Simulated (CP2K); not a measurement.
**BNH4F2 (SMILES [NH3+][BH-](F)F) at 3 levels**

Wanted: a comparison of 3 runs (AM1, GFN2-xTB, MNDO) of BNH4F2. 

The results are computed with CP2K 2026.2.

2 further runs of the same task are left out: 2 set aside as unsound or not needed.

## (1) Starting point

BNH4F2 has 8 atoms, charge 0, and is taken as a singlet. As SMILES, `[NH3+][BH-](F)F`. The shape is that of a GFN2-xTB optimisation.

Bond lengths: N1–B2 1.706 Å, B2–F3 1.366 Å, B2–F4 1.367 Å, N1–H5 1.014 Å, N1–H6 1.014 Å, N1–H7 1.017 Å, B2–H8 1.185 Å. Some angles: N1–B2–F3 101.9°, N1–B2–F4 102.0°, F3–B2–F4 111.8°, N1–B2–H8 108.5°, F3–B2–H8 115.4°, F4–B2–H8 115.4°, B2–N1–H5 110.2°, B2–N1–H6 109.9°, B2–N1–H7 104.5°, H5–N1–H6 111.5°.

## (2) Energy and forces at AM1 (run 1)

job.py

```python
import numpy as np
from ase import Atoms
from ase.calculators.cp2k import CP2K

atoms = Atoms(['N', 'B', 'F', 'F', 'H', 'H', 'H', 'H'],
              positions=[(0.136410, 0.842100, -0.014230),
                         (-0.230010, -0.824130, 0.012230),
                         (0.390780, -1.231470, 1.159380),
                         (0.418370, -1.274940, -1.103250),
                         (-0.231220, 1.268910, -0.857620),
                         (-0.228520, 1.289920, 0.819410),
                         (1.152560, 0.879530, -0.015980),
                         (-1.408360, -0.949930, 0.000040)])
atoms.set_cell([12.6, 12.6, 12.3])
atoms.center()
inp = """
&FORCE_EVAL
   METHOD Quickstep
   &DFT
      &QS
         METHOD AM1
         EPS_DEFAULT 1.0E-10
         &SE
            &COULOMB
               CUTOFF [angstrom] 50
               RC_RANGE [angstrom] 0
            &END COULOMB
            &EXCHANGE
               CUTOFF [angstrom] 50
               RC_RANGE [angstrom] 0
            &END EXCHANGE
         &END SE
      &END QS
      ! no periodic images
      &POISSON
         PERIODIC NONE
         POISSON_SOLVER ANALYTIC
      &END POISSON
      &SCF
         SCF_GUESS MOPAC
         EPS_SCF 1.0E-07
         MAX_SCF 86
         ADDED_MOS 8
         LEVEL_SHIFT 0.1
         &DIAGONALIZATION
            ALGORITHM STANDARD
         &END DIAGONALIZATION
         &MIXING
            METHOD DIRECT_P_MIXING
            ALPHA 0.4
         &END MIXING
      &END SCF
      ! extra output
      &PRINT
         &MOMENTS
            PERIODIC F
            REFERENCE COM
            MAX_MOMENT 1
         &END MOMENTS
         &MO ON
            ENERGIES T
            OCCUPATION_NUMBERS T
            NDIGITS 6
            &EACH
               QS_SCF 0
            &END EACH
            ADD_LAST NUMERIC
         &END MO
         &HIRSHFELD OFF
         &END HIRSHFELD
      &END PRINT
   &END DFT
   &SUBSYS
   &END SUBSYS
&END FORCE_EVAL
"""
calc = CP2K(command="cp2k.psmp -s", label="gas", inp=inp, basis_set=None, basis_set_file=None, potential_file=None, pseudo_potential=None, xc=None, cutoff=None, max_scf=None, charge=None, uks=False,
            force_eval_method=None, print_level="LOW", poisson_solver=None, stress_tensor=False)
atoms.calc = calc
print("E / eV:", round(atoms.get_potential_energy(), 6))
forces = atoms.get_forces()
print(np.array2string(forces, precision=5, suppress_small=True))
print("largest force / (eV/A): %.4f" % np.linalg.norm(forces, axis=1).max())
```

Command:

```
$ OMP_NUM_THREADS=1 python job.py
```

Standard output:

```text
E / eV: -1306.362058
[[-0.11028  1.04513 -0.01844]
 [ 2.72539 -0.85176  0.03305]
 [-0.71177 -0.01751 -1.72386]
 [-0.761    0.05777  1.71956]
 [ 0.10278 -0.27896  0.42968]
 [ 0.09976 -0.27827 -0.42149]
 [-0.41667  0.09919 -0.00359]
 [-0.92821  0.2244  -0.01491]]
largest force / (eV/A): 2.8556
```

gas.out:

```text
CP2K| version string:                                       CP2K version 2026.2
 CP2K| Input file name                                                   gas.inp

[... 19 lines left out ...]
 *** WARNING in qs_kind_types.F:2264 :: Information provided in the input ***
[... 23 lines left out ...]
 *** warning.                                                              ***
[... 74 lines left out ...]
  Heat of formation [kcal/mol]:                              -198.54677922290321
[... 16 lines left out ...]
 SE_DIPOLE| Derivative [a.u.]       0.00000000       0.00000000       0.00000000
[... 27 lines left out ...]
 -------------------------------------------------------------------------------
```

It took 1.3 s on 1 thread of Intel Xeon 6975P-C (Granite Rapids), shared host; peak memory 0.19 GiB.

## (3) The energy at GFN2-xTB (run 2)

qs.inp

```
&FORCE_EVAL
  METHOD QUICKSTEP
  &DFT
    &QS
      METHOD XTB
      EPS_DEFAULT 1.0E-10
      &XTB
        GFN_TYPE TBLITE
        &TBLITE
          METHOD GFN2
        &END TBLITE
        CHECK_ATOMIC_CHARGES F
      &END XTB
    &END QS
    &POISSON
      PERIODIC NONE
      POISSON_SOLVER ANALYTIC
    &END POISSON
    # SCF settings
    &SCF
      SCF_GUESS ATOMIC
      EPS_SCF 1.0E-06
      MAX_SCF 150
      ADDED_MOS 2
      &DIAGONALIZATION
        ALGORITHM STANDARD
      &END DIAGONALIZATION
      &MIXING
        METHOD DIRECT_P_MIXING
        ALPHA 0.4
      &END MIXING
      &SMEAR ON
        METHOD FERMI_DIRAC
        ELECTRONIC_TEMPERATURE [K] 300
      &END SMEAR
    &END SCF
    &PRINT
      &MOMENTS
        PERIODIC F
        REFERENCE COM
        MAX_MOMENT 1
      &END MOMENTS
      &MO ON
        ENERGIES T
        OCCUPATION_NUMBERS T
        NDIGITS 6
        &EACH
          QS_SCF 0
        &END EACH
        ADD_LAST NUMERIC
      &END MO
      &HIRSHFELD OFF
      &END HIRSHFELD
    &END PRINT
  &END DFT
  &SUBSYS
    &CELL
      ABC 14.6 14.6 14.3
      PERIODIC NONE
    &END CELL
    &COORD
      N      0.136410     0.842100    -0.014230
      B     -0.230010    -0.824130     0.012230
      F      0.390780    -1.231470     1.159380
      F      0.418370    -1.274940    -1.103250
      H     -0.231220     1.268910    -0.857620
      H     -0.228520     1.289920     0.819410
      H      1.152560     0.879530    -0.015980
      H     -1.408360    -0.949930     0.000040
    &END COORD
    &TOPOLOGY
      &CENTER_COORDINATES
      &END CENTER_COORDINATES
    &END TOPOLOGY
  &END SUBSYS
&END FORCE_EVAL

&GLOBAL
  PROJECT_NAME qs
  RUN_TYPE ENERGY
  PRINT_LEVEL MEDIUM
&END GLOBAL
```

Command:

```
$ OMP_NUM_THREADS=1 cp2k.psmp -i qs.inp -o qs.out
```

Standard output:

```text
CP2K| version string:                                       CP2K version 2026.2
[...]
 GLOBAL| Method name                                                        CP2K
[...]
 GLOBAL| Run type                                                         ENERGY
[...]
                             - Atoms:                                          8
[...]
                             - Spherical basis functions:                     20
[...]
 Number of electrons:                                                         26
[...]
  *** SCF run converged in    12 steps ***
[...]
  Fermi energy:                                                -0.08709831452134
[...]
 TB_DIPOLE| Moment [Debye]         -0.50465252       5.75852264      -0.11046065
 TB_DIPOLE| Derivative [a.u.]       0.00000000       0.00000000       0.00000000
[...]
 ENERGY| Total FORCE_EVAL ( QS ) energy [hartree]            -15.763322248828807
[...]
```

Wall time 0.9 s (1 thread of Intel Xeon 6975P-C (Granite Rapids), shared host); peak memory 0.18 GiB.

## (4) Energy and forces at MNDO (run 3)

cp2k_ase.py

```python
import numpy as np
from ase import Atoms
from ase.calculators.cp2k import CP2K

atoms = Atoms(['N', 'B', 'F', 'F', 'H', 'H', 'H', 'H'],
              positions=[(0.136410, 0.842100, -0.014230),
                         (-0.230010, -0.824130, 0.012230),
                         (0.390780, -1.231470, 1.159380),
                         (0.418370, -1.274940, -1.103250),
                         (-0.231220, 1.268910, -0.857620),
                         (-0.228520, 1.289920, 0.819410),
                         (1.152560, 0.879530, -0.015980),
                         (-1.408360, -0.949930, 0.000040)])
atoms.set_cell([12.6, 12.6, 12.3])
atoms.center()
inp = """
&FORCE_EVAL
   METHOD QS
   &DFT
      &QS
         METHOD MNDO
         EPS_DEFAULT 1.0E-10
         &SE
            &COULOMB
               CUTOFF [angstrom] 50
               RC_RANGE [angstrom] 0
            &END COULOMB
            &EXCHANGE
               CUTOFF [angstrom] 50
               RC_RANGE [angstrom] 0
            &END EXCHANGE
         &END SE
      &END QS
      &POISSON
         PERIODIC NONE
         POISSON_SOLVER ANALYTIC
      &END POISSON
      &SCF
         SCF_GUESS ATOMIC
         EPS_SCF 1.0E-09
         MAX_SCF 150
         ADDED_MOS 2
         &DIAGONALIZATION
            ALGORITHM STANDARD
         &END DIAGONALIZATION
         &MIXING
            METHOD DIRECT_P_MIXING
            ALPHA 0.4
         &END MIXING
      &END SCF
      &PRINT
         &MOMENTS
            PERIODIC F
            REFERENCE COM
            MAX_MOMENT 1
         &END MOMENTS
         &MO ON
            ENERGIES T
            OCCUPATION_NUMBERS T
            NDIGITS 6
            &EACH
               QS_SCF 0
            &END EACH
            ADD_LAST NUMERIC
         &END MO
         &HIRSHFELD OFF
         &END HIRSHFELD
      &END PRINT
   &END DFT
   &SUBSYS
   &END SUBSYS
&END FORCE_EVAL
"""
calc = CP2K(command="cp2k.psmp -s", label="molecule", inp=inp, basis_set=None, basis_set_file=None, potential_file=None, pseudo_potential=None, xc=None, cutoff=None, max_scf=None, charge=None, uks=False,
            force_eval_method=None, print_level="LOW", poisson_solver=None, stress_tensor=False)
atoms.calc = calc
e = atoms.get_potential_energy()
f = atoms.get_forces()
print(f"energy = {e:.6f} eV")
print("forces (eV/angstrom):")
for s, v in zip(atoms.get_chemical_symbols(), f):
    print(f"{s:2s} {v[0]:10.5f} {v[1]:10.5f} {v[2]:10.5f}")
```

Command:

```
$ OMP_NUM_THREADS=1 python cp2k_ase.py
```

Standard output:

```text
energy = -1297.444751 eV
forces (eV/angstrom):
N    -0.18487   -1.27755    0.02346
B     0.74779   -0.01143   -0.00600
F    -0.13587   -0.19715   -0.27216
F    -0.15060   -0.17612    0.28747
H     0.10754    0.29745    0.32180
H     0.10478    0.30886   -0.33225
H    -0.09630    0.81845   -0.01402
H    -0.39248    0.23749   -0.00830
```

molecule.out:

```text
CP2K| version string:                                       CP2K version 2026.2
 CP2K| Input file name                                              molecule.inp

[... 22 lines left out ...]
 *** WARNING in qs_kind_types.F:2264 :: Information provided in the input ***
[... 96 lines left out ...]
  *** SCF run converged in    35 steps ***
[... 23 lines left out ...]
 SE_DIPOLE| Dipole type                                             non-periodic
[... 2 lines left out ...]
 SE_DIPOLE| Derivative [a.u.]       0.00000000       0.00000000       0.00000000
[... 27 lines left out ...]
 -------------------------------------------------------------------------------
```

It took 1.2 s on 1 thread of Intel Xeon 6975P-C (Granite Rapids), shared host; peak memory 0.18 GiB.

## (5) All runs side by side

| run | level | task | SCF convergence threshold | energy (Eh) | dipole moment (D) | HOMO energy (eV) | LUMO energy (eV) | wall time |
| --- | --- | --- | --- | --- | --- | --- | --- | --- |
| 1 | AM1 | gradient | 1e-07 | -48.007924 | 5.67 | -10.72 | 1.91 | 1.3 s |
| 2 | GFN2-xTB | energy | 1e-06 | -15.763322 | 5.78 | -11.23 | -1.47 | 0.9 s |
| 3 | MNDO | gradient | 1e-09 | -47.680219 | 6.17 | -11.95 | 1.46 | 1.2 s |

## (6) Outcome

```
                quantity            value
     run 3: total energy     -47.68022 Eh
    run 3: dipole moment           6.17 D
      run 3: HOMO energy        -11.95 eV
      run 3: LUMO energy          1.46 eV
    run 3: HOMO–LUMO gap         13.41 eV
run 3: heat of formation  -187.0 kcal/mol
```

The dipole moment (its size) runs from 5.67 D (AM1) to 6.17 D (MNDO). Some of these are taken from atomic charges alone. The HOMO–LUMO gap runs from 9.76 eV (GFN2-xTB) to 13.41 eV (MNDO). Force-field and semi-empirical energies have zeros of their own, so their totals don't compare. All runs together took 3.4 s, the longest 1.3 s.
